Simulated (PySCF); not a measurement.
# NBrO (nitrosyl bromide): CCSD(T)/STO-6G

Aim: the energy change on altering one bond length of NBrO (nitrosyl bromide) at CCSD(T)/STO-6G, from 2 runs. 

Program for the calculation: PySCF 2.14.0.

12 further runs of the same task are left out: 5 that didn't finish, 7 set aside as unsound or not needed.

**1. Starting point**

The species is NBrO (3 atoms), meant as a singlet with charge 0. SMILES: `O=NBr`. The coordinates come from a GFN2-xTB relaxation.

Bond lengths: O1–N2 1.157 Å, N2–Br3 1.983 Å. Angles: O1–N2–Br3 116.9°.

**2. A single-point energy at CCSD(T)/STO-6G**

Contents of geometry.xyz:

```xyz
3

O      0.940720    -0.638530     0.448830
N     -0.074760    -0.582070    -0.103500
Br    -0.865960     1.220600    -0.345330
```

Contents of run.py:

```python
from pyscf import gto, scf, cc

molecule = gto.M(
    atom='geometry.xyz',
    charge=0,
    verbose=3,
    max_memory=1860,
    basis='sto-6g',
)

calc0 = scf.RHF(molecule)
calc0.conv_tol = 1e-10
calc0.kernel()
if not calc0.converged:
    calc0 = calc0.newton().run(calc0.mo_coeff, calc0.mo_occ)

mycc = cc.CCSD(calc0, frozen=11)
mycc.kernel()
e_t = mycc.ccsd_t()
etot = mycc.e_tot + e_t
print('E(%s) = %.9f' % ('CCSD(T)', etot))
```

On the command line:

```bash
$ OMP_NUM_THREADS=1 python run.py
```

What it wrote:

```text
converged SCF energy = -2688.35992313907
E(CCSD) = -2688.523439963399  E_corr = -0.1635168243279584
CCSD(T) correction = -0.00655653416763331
E(CCSD(T)) = -2688.529996498
```

Run time: 1.6 s. Hardware: 1 thread of AMD EPYC 7R43 (Zen 3), shared host; peak memory 0.1 GiB.

**3. The distorted shape at the same level**

Contents of input.py:

```python
from pyscf import gto, scf, cc

molecule = gto.M(
    atom='''
O        1.573672      -2.080647       0.642291
N        0.558192      -2.024187       0.089961
Br      -0.865960       1.220600      -0.345330
''',
    basis='sto-6g',
    max_memory=1860,
    verbose=4,
    charge=0,
)

calc0 = scf.RHF(molecule)
calc0.conv_tol = 1e-10
calc0.kernel()
if not calc0.converged:
    calc0 = calc0.newton().run(calc0.mo_coeff, calc0.mo_occ)

mycc = cc.CCSD(calc0, frozen=11)
mycc.kernel()
e_t = mycc.ccsd_t()
energy = mycc.e_tot + e_t
print('Final energy', energy)
```

On the command line:

```bash
$ OMP_NUM_THREADS=1 python input.py
```

What it wrote:

```text
PySCF version 2.14.0

[INPUT] num. atoms = 3
[INPUT] num. electrons = 50
[INPUT] charge = 0
[INPUT] spin (= nelec alpha-beta = 2S) = 0
[INPUT] symmetry False subgroup None
[INPUT] Mole.unit = angstrom
[INPUT] Symbol           X                Y                Z      unit          X                Y                Z       unit  Magmom
[INPUT]  1 O      1.573672000000  -2.080647000000   0.642291000000 AA    2.973809089897  -3.931852991898   1.213754082273 Bohr   0.0
[INPUT]  2 N      0.558192000000  -2.024187000000   0.089961000000 AA    1.054830004923  -3.825159054905   0.170001651892 Bohr   0.0
[INPUT]  3 Br    -0.865960000000   1.220600000000  -0.345330000000 AA   -1.636427234828   2.306599707644  -0.652579122596 Bohr   0.0

nuclear repulsion = 97.0135638006166
number of shells = 14
number of NR pGTOs = 168
number of NR cGTOs = 28
basis = sto-6g
ecp = {}

******** <class 'pyscf.scf.hf.RHF'> ********
method = RHF
initial guess = minao
damping factor = 0
level_shift factor = 0
DIIS = <class 'pyscf.scf.diis.CDIIS'>
diis_start_cycle = 1
diis_space = 8
diis_damp = 0
SCF conv_tol = 1e-10
SCF conv_tol_grad = None
SCF max_cycles = 50
direct_scf = True
direct_scf_tol = 1e-13
Set gradient conv threshold to 1e-05
Initial guess from minao.
init E= -2685.09711748295
  HOMO = -0.516327477195268  LUMO = -0.0539176767765375  gap/eV = 12.58281
cycle= 1 E= -2688.04652969151  delta_E= -2.95  |g|= 0.305  |ddm|= 2.39
  HOMO = -0.047378275746856  LUMO = -0.0419504644079935  gap/eV = 0.14770
cycle= 2 E= -2684.63538434474  delta_E= 3.41  |g|= 0.238  |ddm|=  4.8
  HOMO = -0.0164210629904433  LUMO = 0.501040426531297  gap/eV = 14.08084
cycle= 3 E= -2688.06652672417  delta_E= -3.43  |g|= 0.0974  |ddm|= 4.81
  HOMO = -0.239017415033689  LUMO = 0.0970869419794781  gap/eV = 9.14587
cycle= 4 E= -2688.06974387728  delta_E= -0.00322  |g|= 0.0644  |ddm|= 0.112
  HOMO = -0.105664475691809  LUMO = -0.0888005765650342  gap/eV = 0.45889
cycle= 5 E= -2684.65752066661  delta_E= 3.41  |g|= 0.325  |ddm|= 4.79
  HOMO = -0.105673788753117  LUMO = -0.0886533942477191  gap/eV = 0.46315
cycle= 6 E= -2684.66234573369  delta_E= -0.00483  |g|= 0.352  |ddm|= 0.052
  HOMO = -0.105788602527092  LUMO = -0.0908637509146039  gap/eV = 0.40613
cycle= 7 E= -2684.6701008271  delta_E= -0.00776  |g|= 0.393  |ddm|= 0.0559
  HOMO = -0.126039978008952  LUMO = -0.0666638238027364  gap/eV = 1.61571
cycle= 8 E= -2688.07991147371  delta_E= -3.41  |g|= 0.077  |ddm|= 4.78
  HOMO = -0.112044832974942  LUMO = -0.0865165469032623  gap/eV = 0.69466
cycle= 9 E= -2684.64145853483  delta_E= 3.44  |g|= 0.206  |ddm|=  4.8
  HOMO = -0.177784035121491  LUMO = 0.0223718664211499  gap/eV = 5.44652
cycle= 10 E= -2688.07293960125  delta_E= -3.43  |g|= 0.0567  |ddm|=  4.8
  HOMO = -0.111903051423855  LUMO = -0.0810086098720058  gap/eV = 0.84068
[... cycles 11 to 33 left out ...]
cycle= 34 E= -2688.15737327879  delta_E= -0.000253  |g|= 0.088  |ddm|= 0.0472
  HOMO = -0.159432800231266  LUMO = -0.033273459357772  gap/eV = 3.43297
cycle= 35 E= -2688.16874479042  delta_E= -0.0114  |g|= 0.0268  |ddm|= 0.331
  HOMO = -0.16565647208754  LUMO = -0.0284970424729325  gap/eV = 3.73230
cycle= 36 E= -2688.16963939725  delta_E= -0.000895  |g|= 0.00452  |ddm|= 0.132
  HOMO = -0.164500908570369  LUMO = -0.0298810202532838  gap/eV = 3.66319
cycle= 37 E= -2688.169627252  delta_E= 1.21e-05  |g|= 0.00589  |ddm|= 0.02
  HOMO = -0.164499340306099  LUMO = -0.0293928113369248  gap/eV = 3.67644
cycle= 38 E= -2688.1696674949  delta_E= -4.02e-05  |g|= 0.00104  |ddm|= 0.0285
  HOMO = -0.164528653412592  LUMO = -0.0294416737652889  gap/eV = 3.67590
cycle= 39 E= -2688.16966874687  delta_E= -1.25e-06  |g|= 0.000212  |ddm|= 0.0051
  HOMO = -0.164559231938214  LUMO = -0.0293926238159803  gap/eV = 3.67807
cycle= 40 E= -2688.169668806  delta_E= -5.91e-08  |g|= 2.52e-05  |ddm|= 0.00119
  HOMO = -0.164544470708045  LUMO = -0.0294117929349291  gap/eV = 3.67715
cycle= 41 E= -2688.16966880663  delta_E= -6.34e-10  |g|= 2.25e-05  |ddm|= 0.000231
  HOMO = -0.164548450368253  LUMO = -0.0294057725514953  gap/eV = 3.67742
cycle= 42 E= -2688.16966880724  delta_E= -6.08e-10  |g|= 1.25e-06  |ddm|= 9.6e-05
  HOMO = -0.164547955578001  LUMO = -0.0294064461181731  gap/eV = 3.67739
cycle= 43 E= -2688.16966880724  delta_E= -1.82e-12  |g|= 1.42e-06  |ddm|= 1.1e-05
  HOMO = -0.164548385365936  LUMO = -0.029405710808766  gap/eV = 3.67742
Extra cycle  E= -2688.16966880723  delta_E= 8.19e-12  |g|= 2.56e-06  |ddm|= 1.66e-05
converged SCF energy = -2688.16966880723

******** <class 'pyscf.cc.ccsd.CCSD'> ********
CC2 = 0
CCSD nocc = 14, nmo = 17
frozen orbitals 11
max_cycle = 50
direct = 0
conv_tol = 1e-07
conv_tol_normt = 1e-05
diis_space = 6
diis_start_cycle = 0
diis_start_energy_diff = 1e+09
Init t2, MP2 energy = -2688.47257888465  E_corr(MP2) -0.302910077415301
Init E_corr(CCSD) = -0.302910077421918
cycle = 1  E_corr(CCSD) = -0.191090392617552  dE = 0.111819685  norm(t1,t2) = 0.518682
cycle = 2  E_corr(CCSD) = -0.325253995318198  dE = -0.134163603  norm(t1,t2) = 1.05966
cycle = 3  E_corr(CCSD) = -0.261592790468893  dE = 0.0636612048  norm(t1,t2) = 2.70089
cycle = 4  E_corr(CCSD) = -0.269789413935495  dE = -0.00819662347  norm(t1,t2) = 0.352085
cycle = 5  E_corr(CCSD) = -0.265984355828331  dE = 0.00380505811  norm(t1,t2) = 0.267365
cycle = 6  E_corr(CCSD) = -0.290249860953546  dE = -0.0242655051  norm(t1,t2) = 0.288987
cycle = 7  E_corr(CCSD) = -0.309920559562171  dE = -0.0196706986  norm(t1,t2) = 0.109029
cycle = 8  E_corr(CCSD) = -0.304389811805043  dE = 0.00553074776  norm(t1,t2) = 0.0516693
cycle = 9  E_corr(CCSD) = -0.304805555694237  dE = -0.000415743889  norm(t1,t2) = 0.0111314
cycle = 10  E_corr(CCSD) = -0.304943060759558  dE = -0.000137505065  norm(t1,t2) = 0.00301324
cycle = 11  E_corr(CCSD) = -0.304874603079211  dE = 6.84576803e-05  norm(t1,t2) = 0.00292662
cycle = 12  E_corr(CCSD) = -0.304956850827777  dE = -8.22477486e-05  norm(t1,t2) = 0.00154566
cycle = 13  E_corr(CCSD) = -0.304999806164328  dE = -4.29553366e-05  norm(t1,t2) = 0.000758014
cycle = 14  E_corr(CCSD) = -0.305043453182831  dE = -4.36470185e-05  norm(t1,t2) = 0.000758806
cycle = 15  E_corr(CCSD) = -0.305050124869942  dE = -6.67168711e-06  norm(t1,t2) = 0.000232937
cycle = 16  E_corr(CCSD) = -0.305048479822376  dE = 1.64504757e-06  norm(t1,t2) = 0.000254326
cycle = 17  E_corr(CCSD) = -0.305051237957302  dE = -2.75813493e-06  norm(t1,t2) = 5.72855e-05
cycle = 18  E_corr(CCSD) = -0.305052148163476  dE = -9.10206175e-07  norm(t1,t2) = 3.40649e-05
cycle = 19  E_corr(CCSD) = -0.305051744994897  dE = 4.03168579e-07  norm(t1,t2) = 2.3725e-05
cycle = 20  E_corr(CCSD) = -0.305051241068167  dE = 5.0392673e-07  norm(t1,t2) = 9.21812e-06
cycle = 21  E_corr(CCSD) = -0.305051234515573  dE = 6.55259402e-09  norm(t1,t2) = 6.33447e-06
CCSD converged
E(CCSD) = -2688.47472004175  E_corr = -0.3050512345155728
CCSD(T) correction = -0.0530189657892085
Final energy -2688.5277390075394
```

Run time: 1.7 s. Hardware: 1 thread of AMD EPYC 7R43 (Zen 3), shared host; peak memory 0.1 GiB.

**4. Summary of results**

At CCSD(T)/STO-6G, 11 core orbitals frozen:

```
                                                          quantity           value
                                         first shape: total energy  -2688.53000 Eh
                 first shape: dipole moment (Hartree–Fock density)          0.82 D
                  first shape: HOMO energy (Hartree–Fock orbitals)        -8.51 eV
                  first shape: LUMO energy (Hartree–Fock orbitals)         4.74 eV
                first shape: HOMO–LUMO gap (Hartree–Fock orbitals)        13.24 eV
         first shape: correlation energy (11 core orbitals frozen)      -170.1 mEh
                                       first shape: (T) correction       -6.56 mEh
                                        first shape: T1 diagnostic           0.016
                                     distorted shape: total energy  -2688.52774 Eh
             distorted shape: dipole moment (Hartree–Fock density)          5.89 D
              distorted shape: HOMO energy (Hartree–Fock orbitals)        -4.48 eV
              distorted shape: LUMO energy (Hartree–Fock orbitals)        -0.80 eV
            distorted shape: HOMO–LUMO gap (Hartree–Fock orbitals)         3.68 eV
     distorted shape: correlation energy (11 core orbitals frozen)      -358.1 mEh
                                   distorted shape: (T) correction      -53.02 mEh
                                    distorted shape: T1 diagnostic           0.052
energy change with the N2–Br3 bond stretched from 1.983 to 3.570 Å        0.061 eV
```

In words: One bond (distorted shape) is far stretched, which a spin-restricted single reference describes badly; perturbation theory on it can break down and give far too much correlation. With the N2–Br3 bond stretched from 1.983 to 3.570 Å the energy rises by 0.06 eV (5.9 kJ/mol). The first shape isn't relaxed at this level, so the change isn't measured from a minimum. A restricted reference can't describe the breaking bond well at this length. The minimal basis adds a large error of its own. Mulliken charges (first shape) of the mean-field density run from -0.05 on O1 to +0.08 on N2; they depend strongly on the basis. The triples (first shape) make up 3.9 % of the correlation energy. The T1 diagnostic (distorted shape) of 0.052 is above the customary mark for such species, so a single reference may not serve. The triples (distorted shape) make up 14.8 % of the correlation energy.
